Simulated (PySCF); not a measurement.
# C7H9NO: a tour of settings, part 2 of 2

PySCF 2.14.0. Atoms count from 0. Earlier steps stand in the parts before.

## Step 5: J couplings: CAM-B3LYP/6-31++G**

Job settings and geometry (Å):

```
{"job": {"kind": "j", "xc": "CAM-B3LYP", "basis": "6-31++G**", "grid": 1}, "charge": 0, "multiplicity": 1}
C      2.794175     0.147484    -0.292806
C      2.260689    -0.843330     0.557251
C      0.907701    -0.842204     0.377268
N      0.592738     0.107813    -0.550448
C     -0.720410     0.420578    -1.006510
C     -1.770352     0.728261     0.077973
C     -2.497741    -0.497958    -0.478166
O     -1.462363    -0.719661    -1.440739
C      1.745468     0.708244    -0.963018
H      3.828102     0.411570    -0.396257
H      2.812928    -1.479961     1.220023
H      0.150061    -1.456460     0.821076
H     -0.635888     1.170660    -1.803595
H     -2.287338     1.676512    -0.035271
H     -1.395469     0.624349     1.092641
H     -2.604139    -1.344986     0.204010
H     -3.455075    -0.295993    -0.964365
H      1.728153     1.491399    -1.695482
```

With the program's defaults for keys left out, this is: CAM-B3LYP/6-31++G** indirect spin-spin coupling, non-relativistic, gas phase.

Output:

```text
final grid: 68808 points
cycle   1  E = -401.7869700095  dE =  2.128e+00  |g| = 7.020e-01  |ddm| = 6.240e+00
cycle   2  E = -401.7240062099  dE =  6.296e-02  |g| = 9.427e-01  |ddm| = 3.159e+00
cycle   3  E = -401.8949574211  dE = -1.710e-01  |g| = 7.575e-02  |ddm| = 1.968e+00
cycle   4  E = -401.8959165974  dE = -9.592e-04  |g| = 4.152e-02  |ddm| = 2.704e-01
cycle   5  E = -401.8963017415  dE = -3.851e-04  |g| = 6.772e-03  |ddm| = 1.072e-01
cycle   6  E = -401.8963100085  dE = -8.267e-06  |g| = 3.249e-03  |ddm| = 1.830e-02
cycle   7  E = -401.8963122395  dE = -2.231e-06  |g| = 5.412e-04  |ddm| = 8.154e-03
cycle   8  E = -401.8963123199  dE = -8.036e-08  |g| = 2.967e-04  |ddm| = 2.944e-03
cycle   9  E = -401.8963123433  dE = -2.344e-08  |g| = 4.247e-05  |ddm| = 9.667e-04
cycle  10  E = -401.8963123438  dE = -5.336e-10  |g| = 2.414e-05  |ddm| = 2.588e-04
converged SCF energy = -401.8963123438

Indirect spin-spin couplings (Hz)
  i      j    bonds     total        FC       PSO       DSO        SD
  0 C    9 H    1    170.682   169.459     0.301     0.922         -
  0 C   10 H    2      1.777     2.721    -0.545    -0.399         -
  0 C   11 H    3      6.220     6.541     0.249    -0.571         -
  0 C   12 H    4     -0.256    -0.162     0.178    -0.272         -
  0 C   17 H    2      3.140     4.353    -0.745    -0.468         -
  1 C    9 H    2      1.668     2.619    -0.550    -0.401         -
  1 C   10 H    1    171.140   169.959     0.256     0.925         -
  1 C   11 H    2      2.843     4.057    -0.783    -0.431         -
  1 C   13 H    5     -0.172    -0.092     0.188    -0.268         -
  1 C   17 H    3      6.304     6.633     0.261    -0.591         -
  2 C    9 H    3      5.551     5.850     0.271    -0.569         -
  2 C   10 H    2      5.175     6.456    -0.903    -0.378         -
  2 C   11 H    1    188.978   187.740     0.064     1.175         -
  2 C   12 H    3      3.309     3.552     0.246    -0.489         -
  2 C   17 H    3      2.562     2.934     0.244    -0.616         -
  3 N    9 H    3     -3.661    -3.760    -0.107     0.206         -
  3 N   10 H    3     -3.676    -3.782    -0.099     0.205         -
  3 N   11 H    2     -2.365    -2.888     0.473     0.050         -
  3 N   12 H    2     -1.632    -1.743     0.183    -0.072         -
  3 N   13 H    3     -1.762    -1.814    -0.033     0.084         -
  3 N   14 H    3     -2.244    -2.197     0.087    -0.134         -
  3 N   15 H    4      0.352     0.307     0.009     0.037         -
  3 N   16 H    4     -0.563    -0.632    -0.081     0.150         -
  3 N   17 H    2     -3.168    -3.675     0.438     0.069         -
  4 C    9 H    4      0.760     0.873     0.217    -0.330         -
  4 C   10 H    4      0.348     0.467     0.230    -0.348         -
  4 C   11 H    3      1.525     1.545    -0.130     0.110         -
  4 C   12 H    1    175.369   174.429    -0.427     1.368         -
  4 C   13 H    2     -2.088    -2.242     0.158    -0.004         -
  4 C   14 H    2     -4.486    -4.737     0.215     0.036         -
  4 C   15 H    3      2.625     2.911     0.072    -0.358         -
  4 C   16 H    3      2.387     2.635     0.087    -0.334         -
  4 C   17 H    3      2.062     2.052    -0.143     0.153         -
  5 C    9 H    5     -0.197    -0.127     0.176    -0.246         -
  5 C   10 H    5     -0.223    -0.162     0.147    -0.208         -
  5 C   12 H    2     -1.076    -1.176     0.190    -0.090         -
  5 C   13 H    1    151.620   150.182     0.524     0.913         -
  5 C   14 H    1    158.108   156.702     0.430     0.975         -
  5 C   15 H    2     -2.258    -2.336     0.251    -0.173         -
  5 C   16 H    2     -1.872    -1.947     0.256    -0.181         -
  6 C   11 H    5      0.162     0.090    -0.180     0.252         -
  6 C   12 H    3      2.264     2.461     0.186    -0.383         -
  6 C   13 H    2     -3.021    -3.112     0.255    -0.163         -
  6 C   14 H    2     -3.598    -3.715     0.237    -0.120         -
  6 C   15 H    1    162.911   162.107    -0.167     0.971         -
  6 C   16 H    1    162.895   162.084    -0.140     0.951         -
  7 O   12 H    2     -5.705    -5.373    -0.381     0.049         -
  7 O   13 H    3     -1.038    -1.104    -0.169     0.234         -
  7 O   14 H    3     -0.069    -0.138    -0.145     0.214         -
  7 O   15 H    2     -6.281    -5.675    -0.696     0.089         -
  7 O   16 H    2     -6.031    -5.389    -0.738     0.096         -
  8 C    9 H    2      5.293     6.575    -0.884    -0.397         -
  8 C   10 H    3      5.419     5.718     0.279    -0.578         -
  8 C   11 H    3      2.933     3.263     0.277    -0.607         -
  8 C   12 H    3      2.506     2.541    -0.282     0.247         -
  8 C   13 H    4     -0.192    -0.109     0.088    -0.171         -
  8 C   14 H    4     -0.287    -0.232     0.075    -0.131         -
  8 C   17 H    1    188.591   187.407     0.097     1.087         -
  9 H   10 H    3      3.637     4.037     0.602    -1.002         -
  9 H   11 H    4      0.417     1.189     1.391    -2.162         -
  9 H   12 H    5     -0.392    -0.070     0.705    -1.027         -
  9 H   13 H    6     -0.213     0.074     0.608    -0.896         -
  9 H   14 H    6     -0.236     0.047     0.532    -0.815         -
  9 H   15 H    7     -0.294    -0.003     0.602    -0.893         -
  9 H   16 H    7     -0.313    -0.002     0.676    -0.988         -
  9 H   17 H    3      3.201     3.688     0.568    -1.056         -
 10 H   11 H    3      3.396     3.854     0.481    -0.939         -
 10 H   13 H    6     -0.257     0.068     0.704    -1.028         -
 10 H   16 H    7     -0.312    -0.007     0.671    -0.976         -
 10 H   17 H    4      0.373     1.161     1.428    -2.215         -
 11 H   12 H    4     -1.011    -0.392     1.290    -1.909         -
 11 H   13 H    5     -0.255     0.080     0.768    -1.102         -
 11 H   14 H    5      0.641     0.016    -1.342     1.966         -
 11 H   15 H    6      0.640     0.044    -1.391     1.987         -
 11 H   16 H    6     -0.261     0.032     0.639    -0.931         -
 11 H   17 H    4      1.455     2.236     1.515    -2.296         -
 12 H   13 H    3      6.950     6.748    -0.180     0.382         -
 12 H   14 H    3      3.782     4.456     1.433    -2.106         -
 12 H   15 H    4     -0.357     0.482     1.669    -2.508         -
 12 H   16 H    4     -0.916    -0.606     0.619    -0.929         -
 12 H   17 H    4      0.467    -0.216    -1.421     2.105         -
 13 H   14 H    2    -12.971   -12.509     1.803    -2.264         -
 13 H   15 H    3      5.102     5.853     1.505    -2.256         -
 13 H   16 H    3      8.157     8.075     0.023     0.059         -
 14 H   15 H    3      8.760     8.621    -0.090     0.228         -
 14 H   16 H    3      5.137     5.897     1.510    -2.269         -
 14 H   17 H    5     -0.226     0.028     0.549    -0.803         -
 15 H   16 H    2     -7.776    -7.231     1.734    -2.280         -
 15 H   17 H    6     -0.335     0.020     0.826    -1.181         -
 16 H   17 H    6     -0.266    -0.003     0.641    -0.904         -
```

Run time: 34 s. Hardware: 1 thread of AMD EPYC 9R14, shared host; peak memory 1.3 GiB.

The basis is not made for couplings: without tight functions at the nuclei these values are rough.

This run: J(C2,H11) 188.8 Hz, J(C4,H12) 175.4 Hz, J(C0,H9) 170.9 Hz (means over like pairs).

## Step 6: Ultraviolet spectrum: B3LYP/def2-SVPD in cyclohexane

The job, as its differences from that of step 5:

```diff
@@ -1,2 +1,2 @@
-{"job": {"kind": "j", "xc": "CAM-B3LYP", "basis": "6-31++G**", "grid": 1}, "charge": 0, "multiplicity": 1}
+{"job": {"kind": "uv", "xc": "B3LYP", "basis": "def2-SVPD", "solvent": "cyclohexane", "nstates": 3, "ntriplets": 0, "tda": false, "scf": {"damp": 0.2}}, "charge": 0, "multiplicity": 1}
 C      2.794175     0.147484    -0.292806
```

Level: TDDFT B3LYP/def2-SVPD, vertical, IEF-PCM cyclohexane (non-equilibrium linear response), core orbitals frozen in the response.

Output:

```text
damping 0.20 in the first 6 cycles
final grid: 149008 points
cycle   1  E = -401.7054355026  dE =  1.637e+00  |g| = 7.211e-01  |ddm| = 1.135e+01
cycle   2  E = -401.6761650150  dE =  2.927e-02  |g| = 8.382e-01  |ddm| = 2.932e+00
cycle   3  E = -401.6072839180  dE =  6.888e-02  |g| = 1.028e+00  |ddm| = 2.881e+00
cycle   4  E = -401.4343863841  dE =  1.729e-01  |g| = 1.365e+00  |ddm| = 3.685e+00
cycle   5  E = -401.1727476852  dE =  2.616e-01  |g| = 1.753e+00  |ddm| = 4.821e+00
cycle   6  E = -398.4528999091  dE =  2.720e+00  |g| = 3.909e+00  |ddm| = 9.190e+00
cycle   7  E = -382.8172699510  dE =  1.564e+01  |g| = 7.076e+00  |ddm| = 6.695e+01
cycle   8  E = -401.0651163451  dE = -1.825e+01  |g| = 1.760e+00  |ddm| = 6.657e+01
cycle   9  E = -401.3767249953  dE = -3.116e-01  |g| = 1.441e+00  |ddm| = 6.366e+00
cycle  10  E = -401.8014965414  dE = -4.248e-01  |g| = 2.719e-01  |ddm| = 2.687e+00
cycle  11  E = -401.8174066827  dE = -1.591e-02  |g| = 9.579e-02  |ddm| = 7.081e-01
cycle  12  E = -401.8196493487  dE = -2.243e-03  |g| = 1.653e-02  |ddm| = 2.640e-01
cycle  13  E = -401.8197022675  dE = -5.292e-05  |g| = 7.538e-03  |ddm| = 4.417e-02
cycle  14  E = -401.8197148326  dE = -1.257e-05  |g| = 2.468e-03  |ddm| = 1.873e-02
cycle  15  E = -401.8197160274  dE = -1.195e-06  |g| = 1.336e-03  |ddm| = 6.797e-03
cycle  16  E = -401.8197164708  dE = -4.434e-07  |g| = 1.195e-04  |ddm| = 3.402e-03
cycle  17  E = -401.8197164735  dE = -2.714e-09  |g| = 4.774e-05  |ddm| = 3.082e-04
cycle  18  E = -401.8197164740  dE = -5.027e-10  |g| = 1.429e-05  |ddm| = 1.107e-04
converged SCF energy = -401.8197164740

Static polarisability (au): isotropic 99.862, principal 73.472 99.780 126.332

Singlet excitations
state   eV       nm        f      main configurations
  1   5.7592    215.3   0.01161   H->L+1 0.55, H->L 0.34
  2   6.0011    206.6   0.07969   H->L 0.58, H->L+1 0.28
  3   6.1543    201.5   0.01519   H->L+2 0.87, H->L+1 0.09
```

Wall time 45 s (1 thread of AMD EPYC 9R14, shared host); peak memory 1.3 GiB.

In short: HOMO -6.01 eV, LUMO 0.37 eV; lowest singlet 5.76 eV.

## Step 7: Side by side: spin-spin couplings

Couplings (Hz), each a mean over the pairs like the one named, with basis size and wall time:

```
                run  C2–H11  C0–H9  C4–H12  C6–H16  C6–H15  C5–H14  C5–H13  functions  time
      X3LYP/cc-pVDZ   165.8  159.3   154.1   149.9   149.9   151.3   146.5        171  30 s
CAM-B3LYP/6-31++G**   188.8  170.9   175.4   162.9   162.9   158.1   151.6        216  34 s
```

## Step 8: Run by run: electronic excitations

Excitations and ground-state properties, with basis size and wall time:

```
                           run  lowest singlet (eV)  brightest (eV)      f  gap (eV)  α (Å³)  μ (D)  functions  time
                wB97X/pcSseg-1                 6.79            8.65  0.620     11.30   11.36   2.85        198  35 s
B3LYP/def2-SVPD in cyclohexane                 5.76            6.00  0.080      6.38   14.80   2.98        255  45 s
```

## Step 9: What came out

The summary covers parts 1 to 2.

| quantity | value |
| --- | --- |
| largest coupling of the table (X3LYP/cc-pVDZ) | 1J(C,H) C2–H11, 165.8 Hz (mean over like pairs) |
| lowest singlet (wB97X/pcSseg-1) | 6.79 eV (183 nm), f = 0.118 |
| brightest single state of those computed | state 8, 8.65 eV, f = 0.620 |
| 13C shifts against TMS (BLYP/pcSseg-1, means over atoms taken as alike) | 118.5, 114.0, 95.8, 71.5, 37.6 ppm |
| 1H shifts against TMS (BLYP/pcSseg-1, means over atoms taken as alike) | 6.72, 6.27, 6.11, 4.91, 4.89, 3.20, 2.88 ppm |
| 15N shifts against NH3 (BLYP/pcSseg-1) | 220.7 ppm |
| 17O shifts against H2O (BLYP/pcSseg-1) | 106.1 ppm |
| range of J(C2,H11), mean over like pairs | 165.8 to 188.8 Hz |
| range of the lowest singlet | 5.76 to 6.79 eV |

Single values in the summary come from the first sound run of each kind (X3LYP/cc-pVDZ; wB97X/pcSseg-1; BLYP/pcSseg-1), which need not be the best level. In the run at X3LYP/cc-pVDZ, the largest coupling of the table is C2–H11 (mean over like pairs), 165.8 Hz, of which the Fermi-contact term gives 164.6 Hz. Couplings across rotatable bonds belong to this one conformer; where others are populated, the observed values are averages. The lowest singlet, at 6.79 eV, is HOMO→LUMO 0.80, HOMO−1→LUMO 0.08 and is bright; of the 12 states computed, the strongest absorption comes from state 8 at 8.65 eV (the last state computed absorbs too, and its partners may lie past the list). At wB97X/pcSseg-1, states above −ε(HOMO) (8.42 eV) lie where TDDFT describes them poorly and they hang on the basis; the brightest is among them. The basis of wB97X/pcSseg-1 has no diffuse functions, so Rydberg states are missing and the high states are unreliable. NICS(1)zz of -27 ppm above the planar ring from C0 marks a diatropic (aromatic) ring current. The coupling C2–H11, as a mean over pairs of its kind, runs from 165.8 Hz (X3LYP/cc-pVDZ) to 188.8 Hz (CAM-B3LYP/6-31++G**). The lowest singlet runs from 5.76 eV (B3LYP/def2-SVPD in cyclohexane) to 6.79 eV (wB97X/pcSseg-1), while the orbital gap spans 6.38 to 11.30 eV. Some runs use the Tamm-Dancoff approximation and others full TDDFT, which shifts states apart from functional and basis. The lowest state need not be the same one in every run. The runs solved for a few states only, so the brightest column depends on that window. Couplings from bases without tight functions are rough.
